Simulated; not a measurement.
# CsO2: properties of a relaxed candidate

Aim: for this structure of CsO2, compute bands, density of states and charges, tighten the relaxation and compute its phonons.

Program: an electronic-structure code. Level of theory: DFT PBE, scalar-relativistic, plane waves, PAW. These are calculated values, not measurements.

1 further run of the same task is left out (set aside as unsound or not needed). Runs told in other sessions of the task aren't counted.

## Step 1: Starting point

The structure is tetragonal, space group I4/mmm (No. 139). Conventional cell: a = 4.465 Å, b = 4.465 Å, c = 7.383 Å, α = 90.00°, β = 90.00°, γ = 90.00°. Around Cs (site symmetry 4/mmm) lie 10 O at 3.02 to 3.23 Å. O (site symmetry 4mm) has 1 O at 1.34 Å in its first shell of neighbours.

Coordinates:

```xyz
3
Lattice="-2.2326 2.2326 3.6913 2.2326 -2.2326 3.6913 2.2326 2.2326 -3.6913" Properties=species:S:1:pos:R:3 pbc="T T T"
Cs    0.0000    0.0000    0.0000
O     0.0000    0.0000    4.3619
O     0.0000    0.0000    3.0206
```

It is the end of an earlier relaxation with the same method, from a distorted copy of a database structure. At a tolerance of 0.05 Å it has space group I4/mmm (No. 139); it has 24.53 Å³/atom, an uncorrected energy of -0.87 eV/atom over the elements.

## Step 2: Bands, states and charges

File input.yaml:

```yaml
crystal:
  lattice:
    - [-2.2326140555, 2.2326140555, 3.691274215]
    - [2.2326140555, -2.2326140555, 3.691274215]
    - [2.2326140555, 2.2326140555, -3.691274215]
  atoms:
    - { symbol: Cs, position: [0.0, 0.0, 0.0] }
    - { symbol: O, position: [0.5908415887, 0.5908415887, 0.0], spin: 0.35 }
    - { symbol: O, position: [0.4091584113, 0.4091584113, 0.0], spin: 0.35 }
basis:
  ecutwfc: 420
kpoints:
  mp_grid: { grid: [14, 14, 14] }
  band_path:
    path:
      - [[0.0, 0.0, 0.0], [0.0, 0.0, 0.5], [0.25, 0.25, 0.25], [0.0, 0.5, 0.0], [0.0, 0.0, 0.0], [0.5, 0.5, -0.5], [0.34145653, 0.65854347, -0.34145653]]
      - [[-0.34145653, 0.34145653, 0.34145653], [0.0, 0.0, 0.0]]
      - [[0.0, 0.0, 0.5], [-0.18291305, 0.18291305, 0.5]]
      - [[0.5, 0.5, -0.18291305], [0.5, 0.5, -0.5]]
    npoints: 14
hamiltonian:
  xc: pbe
scf:
  occupations: { method: gaussian, width: 0.1 }
  n_extra_bands: 7
output:
  forces: true
  stress: true
  eigenvalues: true
  populations: true
  dos: { projected: true, de: 0.02, nscf_kmesh: { grid: [17, 17, 17] } }
  bader: true
  write_density: true
  write_potential: true
  elf: true
  volumetric_format: npy
magnetization:
  spin_polarized: true
checkpoint:
  read: start.run
  write: ck
  compress: false
  write_wavefunctions: false
  write_every: 100000
```

Launch:

```console
dft run input.yaml --threads 1 --pin off --max-ram 2560MiB --backend cpu --events-out ev --progress --plain --runs-dir out
```

Output:

```text
Warning: RAYON_NUM_THREADS=1 ignored (pool sized by the plan → 1); use --threads N
scf.n_extra_bands = 7 over 11 filled bands (N_el = 21.0): the run solves 18 bands
Engine: dft, x86_64-unknown-linux-gnu
Pseudopotentials: kind: paw
Pseudopotential: Cs, paw, valence charge 9, recommended cutoff 420 eV (normal), Cs.paw
Pseudopotential: O, paw, valence charge 6, recommended cutoff 420 eV (normal), O.paw
Functional definition: PBE
  parameter kappa = 0.804
  parameter beta = 0.06672455060314922
  exchange = pbe_x(kappa = kappa, mu = beta*pi^2/3)
  correlation = pbe_c(beta = beta)
Crystal: 3 atoms, lattice volume = 73.598 Å³
Basis set: ecut = 420 eV, 1437 PW (Γ), exchange–correlation on 72×72×72 points (8 copies of the dense FFT grid, shifted against one another)
Bands: 18, of which v1, the nominal top of the filled ones, is band 11 counted from 1 (10 counted from 0)
Symmetry: 16 space group operations
Space group: I4/mmm (ITA 139), of the structure as read, at distance tolerance 4.2e-5 Å
Magnetic group: BNS 139.531 (UNI 1191), of the structure as read, at distance tolerance 4.2e-5 Å
k-points: 244 of 2744
Non-local potential: Cs, projectors of the file, l = 0: 3, l = 1: 2, l = 2: 2, l = 3: 2
Non-local potential: O, projectors of the file, l = 0: 2, l = 1: 2, l = 2: 1
PAW form: soft (Blöchl's): semilocal exchange-correlation on the pseudo side does not see the compensation charge
PAW one-centre angular grid: Cs, 194 points (default); XC on 64 Gauss nodes
PAW one-centre angular grid: O, 110 points (default); XC on 64 Gauss nodes
Initial density: read from a saved state, or passed on in memory by an earlier SCF of this step, an earlier step, the calling program or the single point that the run made first
Stability of the state it starts from, as read at its close in the collinear treatment: not read negative (Ritz values of 1 − χ₀K, real part plus size of imaginary part, from 1.0 to 1.0, by its mixing steps under the symmetry group of the SCF that read it); its run was given moments
Starting moments: Σ|m| = 0.7 μB on 2 of 3 sites; this step starts from the density that it was given
Initial wavefunctions: pseudopotential atomic-orbital guess
Functional: x = pbe(κ = 0.804, μ = 0.2195149727645171), c = pbe(β = 0.06672455060314922)
iter 1 solved again at ethr=6.68e-7 eV; its pass at ethr=3.10e-3 eV (dr2=1.40e-4 eV) is discarded
SCF iter   1: F=—  HF=-6803.310303 eV  |F-HF|=—  |Δ(HF+E_count)|=         —  Δρ=4.60e-7 (↑3.16e-7 ↓4.60e-7)  dr2=2.17e-10  dr2_m=5.40e-12  M=1.000 μB ∫|m|=1.041 μB  β_m=0.30  ethr=6.68e-7  ⟨swp⟩=2.9  Hψ=72049  notcnv=0
eigensolver tolerance schedule: the retry pair's looser diagonalisation over-reported the residual by 645458.33 of it (diagonalisation noise at an unbounded share of the residual, at the tolerance the schedule requests for it); recorded, not acted on — ethr = c·dr2/N_el stays at c = 1.0e-1
preconditioner: auto → Kerker (q_TF=auto, 2.214 Å⁻¹)  [metal: Δε(μ)=0.004 eV  Ē_g=12.985 eV  σ=0.100 eV  W_gap=0.02  n_scr=14 (ndim 8)  ℏωp=17.8 eV  f_vac=0.102  D(μ)=4.08/eV (n_scr^D=34)]
spin=Collinear: Kerker preconditioning applied to the charge; magnetization (m = ρ↑ − ρ↓) channel mixes plain (no charge-response kernel on spin).
SCF iter   2: F=—  HF=-6803.310303 eV  |F-HF|=—  |Δ(HF+E_count)|=   6.00e-8  Δρ=1.98e-7 (↑1.60e-7 ↓1.98e-7)  dr2=6.80e-11  dr2_m=1.15e-12  M=1.000 μB ∫|m|=1.041 μB  β_m=0.25  ethr=1.03e-12  ⟨swp⟩=10.5  Hψ=57963  notcnv=0
SCF iter   3: F=-6803.310303 eV  HF=-6803.310303 eV  |F-HF|=2.91e-11  |Δ(HF+E_count)|=  1.82e-12  Δρ=1.53e-7 (↑1.19e-7 ↓1.53e-7)  dr2=3.73e-11  dr2_m=7.72e-13  M=1.000 μB ∫|m|=1.041 μB  ethr=1.00e-12  ⟨swp⟩=3.3  Hψ=30138  notcnv=0
SCF 1 converged in 3 iterations: F = -6803.310303 eV  dr2 = 3.73e-11
NSCF: frozen V_eff on 130 k-points
NSCF: frozen V_eff on 405 k-points
SCF converged after 3 iterations
Magnetization: 1.0000 μB (11.0000 up, 10.0000 down)
Absolute magnetization: 1.0415 μB (∫|ρ↑−ρ↓|, with the PAW one-centre terms)
Spin contamination: 0.0046 ħ² per cell (⟨S²⟩ above its minimum at these occupations)
Per-site moments (μB) at R_I (Å): [(-0.0029005379138812297, 1.246010612122695), (0.31494550465264837, 0.55328000312961), (0.31494550465264837, 0.55328000312961)]
Free energy (F): -6803.310303 eV
Harris-Foulkes:  -6803.310303 eV  (|F-HF|=2.91e-11)
Internal energy: -6803.289919 eV  (E = F + TS)
E sigma→0 (E₀):  -6803.300111 eV
Entropy (-TS):   -0.020384 eV (-6.795 meV/atom)
Fermi energy:    4.389428 eV
--- Per-component energies (eV) ---
  E_band       = -111.117613
  E_kinetic    = 487.795056
  E_local      = -1222.363389  (includes V_loc(G=0)·N_el)
  E_nonlocal   = 127.163824
  E_hartree    = 449.541933
  E_xc         = -320.411823
  E_vxc        = -312.605780  (∫ρ·V_xc dr)
  E_paw        = -5381.201661  (= ΣΔE_a)
  E_vpaw       = -90.195969  (= ΣTr[D̂ρ^β])
  E_aug_tail   = 0.004588  (compensation charges beyond the density's cutoff)
  E_ewald      = -943.818448
  E_smearing   = -0.020384  (= −TS)
  E_closure    = 0.000000  (closes the sum)
  Σ components = -6803.310303   (vs F -6803.310303, Δ=0.00e0)
--- Forces (eV/Å), atoms counted from 1 ---
  atom   1  Cs     0.00000000     0.00000000     0.00000000
  atom   2  O     -0.00000000    -0.00000000     0.00338913
  atom   3  O      0.00000000    -0.00000000    -0.00338913
  max |Σ_I F_I| component: 4.34e-19 eV/Å
--- Stress (GPa, compression-positive) ---
       -0.000123       0.000000      -0.000000
        0.000000      -0.000123      -0.000000
        0.000000       0.000000       0.012907
  P = ⅓ Tr σ = 0.0042 GPa (0.042 kbar)
--- Band table (eV; the first three rows and the last of 488) ---
  k-point 0 ↑: bands = ["-19.4280", "-16.7192", "-10.4357", "-3.5879", "-3.5879", "-3.4059", "-2.6488", "-1.1980", "-1.1980", "3.1846", "3.1846", "7.7752", "9.1220", "10.9656", "10.9992", "11.1107", "11.1107", "11.5304"]
  k-point 1 ↑: bands = ["-19.4243", "-16.7213", "-10.4385", "-3.6128", "-3.5605", "-3.4106", "-2.6338", "-1.3000", "-1.1894", "3.1674", "3.2178", "7.9282", "9.2571", "10.8642", "10.8653", "11.0598", "11.1861", "11.5872"]
  k-point 2 ↑: bands = ["-19.4144", "-16.7259", "-10.4466", "-3.6818", "-3.5236", "-3.4216", "-2.5878", "-1.5196", "-1.1643", "3.1207", "3.3037", "8.3306", "9.6513", "10.4353", "10.7248", "11.2251", "11.2833", "11.7209"]
  k-point 243 ↓: bands = ["-18.7730", "-16.7247", "-9.7895", "-3.7451", "-3.7451", "-3.5322", "-2.0141", "-0.3047", "-0.3047", "4.6289", "4.6289", "7.9541", "9.5628", "10.0802", "12.2887", "12.4079", "12.8747", "12.8747"]
--- Löwdin populations: 3 sites ---
  site symbol       q [e]    m [muB]
     0     Cs      8.1289    -0.0042
     1      O      6.3620     0.5092
     2      O      6.3620     0.5092
  spilling = 0.007003 (of n_electrons = 21.000000)
--- Bader charges: 3 sites ---
  site symbol  charge [e]  shift [e]    m [muB]
     0     Cs      0.8722     0.0000    -0.0089
     1      O     -0.4361     0.0000     0.5044
     2      O     -0.4361     0.0000     0.5044
  estimated error of the sums over rays = 7.4e-5 e
```

Wall time 3.8 min (1 thread of Intel Xeon at 2.50GHz (Skylake/Cascade Lake), shared host); peak memory 0.75 GiB.

start.run is the saved state of the run that this one goes on from.

By site:

| atom | moment in the atom's sphere (μB) | Löwdin electrons | Bader charge (e) | Bader volume (Å³) |
| --- | --- | --- | --- | --- |
| Cs1 | 0.00 | 8.13 | +0.87 | 37.4 |
| O2 | 0.31 | 6.36 | -0.44 | 17.8 |
| O3 | 0.31 | 6.36 | -0.44 | 17.8 |

bands.tsv at the labelled points (eV, zero at the Fermi level; the bands nearest the Fermi level):

```tsv
point	band 9 dn	band 10 up	band 11 up	band 10 dn	band 11 dn	band 12 up	band 12 dn	band 13 up
Γ	-4.79	-1.21	-1.21	-0.25	-0.25	3.39	3.49	4.73
X	-4.52	-1.54	-0.86	-0.69	0.19	5.00	5.31	5.82
P	-4.57	-1.17	-1.17	-0.21	-0.21	4.95	5.24	5.51
N	-5.20	-0.98	-0.95	0.02	0.08	3.78	3.94	5.33
Γ	-4.79	-1.21	-1.21	-0.25	-0.25	3.39	3.49	4.73
M	-4.69	-0.82	-0.82	0.24	0.24	3.54	3.56	5.12
S	-5.02	-0.91	-0.89	0.11	0.16	4.52	4.59	5.01
S0	-5.02	-0.91	-0.89	0.11	0.16	4.52	4.59	5.01
Γ	-4.79	-1.21	-1.21	-0.25	-0.25	3.39	3.49	4.73
X	-4.52	-1.54	-0.86	-0.69	0.19	5.00	5.31	5.82
R	-4.58	-1.24	-0.85	-0.31	0.21	4.92	5.16	5.78
G	-4.58	-1.24	-0.85	-0.31	0.21	4.92	5.16	5.78
M	-4.69	-0.82	-0.82	0.24	0.24	3.54	3.56	5.12
```

Counts of states by energy window (eV from the Fermi level), total and by projection:

| from | to | total | Cs 6s | Cs 5p | O 2p |
| --- | --- | --- | --- | --- | --- |
| -8 | -7 | 1.85 | 0.01 | 1.76 | 0.07 |
| -7 | -6 | 1.92 | 0.03 | 0.25 | 1.39 |
| -6 | -5 | 2.91 | 0.02 | 0.28 | 2.55 |
| -5 | -4 | 1.16 | 0.00 | 0.11 | 1.04 |
| -4 | -3 | 0.00 | 0.00 | 0.00 | 0.00 |
| -3 | -2 | 0.00 | 0.00 | 0.00 | 0.00 |
| -2 | -1 | 1.06 | 0.00 | 0.00 | 1.03 |
| -1 | 0 | 1.93 | 0.00 | 0.00 | 1.86 |
| 0 | 1 | 1.01 | 0.00 | 0.00 | 0.99 |
| 1 | 2 | 0.00 | 0.00 | 0.00 | 0.00 |
| 2 | 3 | 0.00 | 0.00 | 0.00 | 0.00 |
| 3 | 4 | 0.31 | 0.14 | 0.00 | 0.02 |
| 4 | 5 | 1.82 | 0.63 | 0.02 | 0.23 |
| 5 | 6 | 2.63 | 0.35 | 0.01 | 0.41 |

Below -8 eV lie 10 or so more states.

Axes a, b and c in the maps are those of this run's conventional cell (a, b, c = 4.465, 4.465, 7.383 Å).

Density in a lattice plane of the grid's cell (edges 4.47 and 7.38 Å, at 0.000 of the third edge), which holds Cs and O.

Ten even steps from ' ' (-0.07 e/Å³) to '@' (7.40 e/Å³):
```
  ......              ......
......                  ....
                            
                            
                            
                            
==--..                  ..--
@@##::                  ::##
**==..                  ..==
--::                      ::
**==..                  ..==
@@##::                  ::##
==--..                  ..--
                            
                            
                            
                            
......                  ....
  ......              ......
    ....              ....  
```
Columns run along the first of these edges and rows up along the second, over one cell in 14 and 20 even steps from the bottom left corner. Atoms in the plane (fractional): Cs at (0.00, 0.00), O at (0.00, 0.59), O at (0.00, 0.41).

ELF in the same plane.

Ten even steps from ' ' (0.00) to '@' (0.89):
```
..++@@@@%%--      --%%@@@@++
@@@@@@@@**..      ..**@@@@@@
@@@@%%**--          --**%%@@
::::....              ....::
..                          
****++--..          ..--++**
%%@@@@##==          ==##@@@@
==##@@%%==          ==%%@@##
==####++..          ..++####
%%**--..              ..--**
==####++..          ..++####
==##@@%%==          ==%%@@##
%%@@@@##==          ==##@@@@
****++--..          ..--++**
..                          
::::....              ....::
@@@@%%**--          --**%%@@
@@@@@@@@**..      ..**@@@@@@
..++@@@@%%--      --%%@@@@++
  ..%%@@%%==      ==%%@@%%..
```
Columns run along the first of these edges and rows up along the second, over one cell in 14 and 20 even steps from the bottom left corner. Atoms in the plane (fractional): Cs at (0.00, 0.00), O at (0.00, 0.59), O at (0.00, 0.41).

Both are smooth fields of the valence electrons: close to the nuclei they are not physical.

Spin density (up less down) in a lattice plane of the grid's cell (edges 4.47 and 7.38 Å, at 0.000 of the third edge), which holds Cs and O.

Ten even steps from ' ' (-0.01 e/Å³) to '@' (0.64 e/Å³):
```
                            
                            
                            
                            
                            
                            
  ::..                  ..::
@@@@--                  --@@
..--..                  ..--
                            
..--..                  ..--
@@@@--                  --@@
  ::..                  ..::
                            
                            
                            
                            
                            
                            
                            
```
Columns run along the first of these edges and rows up along the second, over one cell in 14 and 20 even steps from the bottom left corner. Atoms in the plane (fractional): Cs at (0.00, 0.00), O at (0.00, 0.59), O at (0.00, 0.41).

Outside the cores ELF peaks at 0.89 beside O, off the lines to its neighbours, 0.6 Å from O; 0.75 on the O–O line, 0.7 Å from O.

(Part 1 of 3 ends here.)
